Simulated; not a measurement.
# CH₄FInSe: geometry optimisation

The task: find the minimum of CH₄FInSe nearest to the start.

The runs use an electronic-structure code; RKS PBE0-D4/def2-SVP.

## (1) Starting geometry

SMILES `C[Se][InH][F]`, 8 atoms, charge 0, spin multiplicity 1.

Atoms are counted from 1 here; the program's logs count them from 0.

Bond lengths: C1–Se2 1.989 Å, C1–H5 1.105 Å, C1–H6 1.105 Å, C1–H7 1.107 Å, Se2–In3 2.512 Å, In3–F4 2.002 Å, In3–H8 1.721 Å. Angles: Se2–C1–H5 108.3°, Se2–C1–H6 107.6°, Se2–C1–H7 109.2°, H5–C1–H6 110.3°, H5–C1–H7 110.2°, H6–C1–H7 111.1°, C1–Se2–In3 94.9°, Se2–In3–F4 104.3°, Se2–In3–H8 139.4°, F4–In3–H8 116.3°.

As a file:

```xyz
8
CH4FInSe
C    -0.51094    1.28136   -0.45316
Se   -0.45705    0.63149    1.42606
In    0.58386   -1.58230    0.85562
F     0.89916   -1.48626   -1.11889
H    -1.56579    1.30770   -0.78095
H    -0.07886    2.29843   -0.46668
H     0.07189    0.59270   -1.09414
H     1.05776   -3.04312    1.63213
```

## (2) Relaxation

Contents of input.yaml:

```yaml
crystal:
  periodic: [false, false, false]
  atoms:
    - { symbol: C, position_ang: [-0.510945, 1.281356, -0.453164] }
    - { symbol: Se, position_ang: [-0.457049, 0.631489, 1.426056] }
    - { symbol: In, position_ang: [0.583857, -1.582296, 0.855624] }
    - { symbol: F, position_ang: [0.899159, -1.486264, -1.118891] }
    - { symbol: H, position_ang: [-1.565791, 1.307701, -0.780948] }
    - { symbol: H, position_ang: [-0.078862, 2.298431, -0.466675] }
    - { symbol: H, position_ang: [0.07189, 0.592702, -1.094139] }
    - { symbol: H, position_ang: [1.057761, -3.043118, 1.632126] }
basis:
  gaussian: { orbitals: def2-SVP }
hamiltonian:
  xc: pbe0
  dispersion: d4
output:
  forces: true
relax:
  f_tol: 0.003
  max_steps: 120
```

On the command line:

```console
$ dft run input.yaml --threads 1 --pin off --max-ram 2560MiB --backend cpu --events-out ev --progress --plain --runs-dir out
```

**Question.** What will these runs give? Wanted: energy gained; root mean square move; dipole moment.

The runs gave:

| quantity | value |
| --- | --- |
| energy gained | 0.0212 eV |
| root mean square move | 0.099 Å |
| dipole moment | 1.44 D |

**Reading.** Bond lengths: C1–Se2 1.969 Å, C1–H5 1.097 Å, C1–H6 1.097 Å, C1–H7 1.098 Å, Se2–In3 2.484 Å, In3–F4 1.979 Å, In3–H8 1.706 Å. Angles: Se2–C1–H5 108.2°, Se2–C1–H6 108.1°, Se2–C1–H7 109.8°, H5–C1–H6 110.1°, H5–C1–H7 110.3°, H6–C1–H7 110.3°, C1–Se2–In3 95.6°, Se2–In3–F4 105.2°, Se2–In3–H8 138.3°, F4–In3–H8 116.5°. No frequencies were computed here.

Timing: the run behind this (8 atoms in its input) took 68 s of wall time on one thread of Arm Neoverse V2, with a peak memory of 0.27 GiB. The host was shared, and the program was a development build.
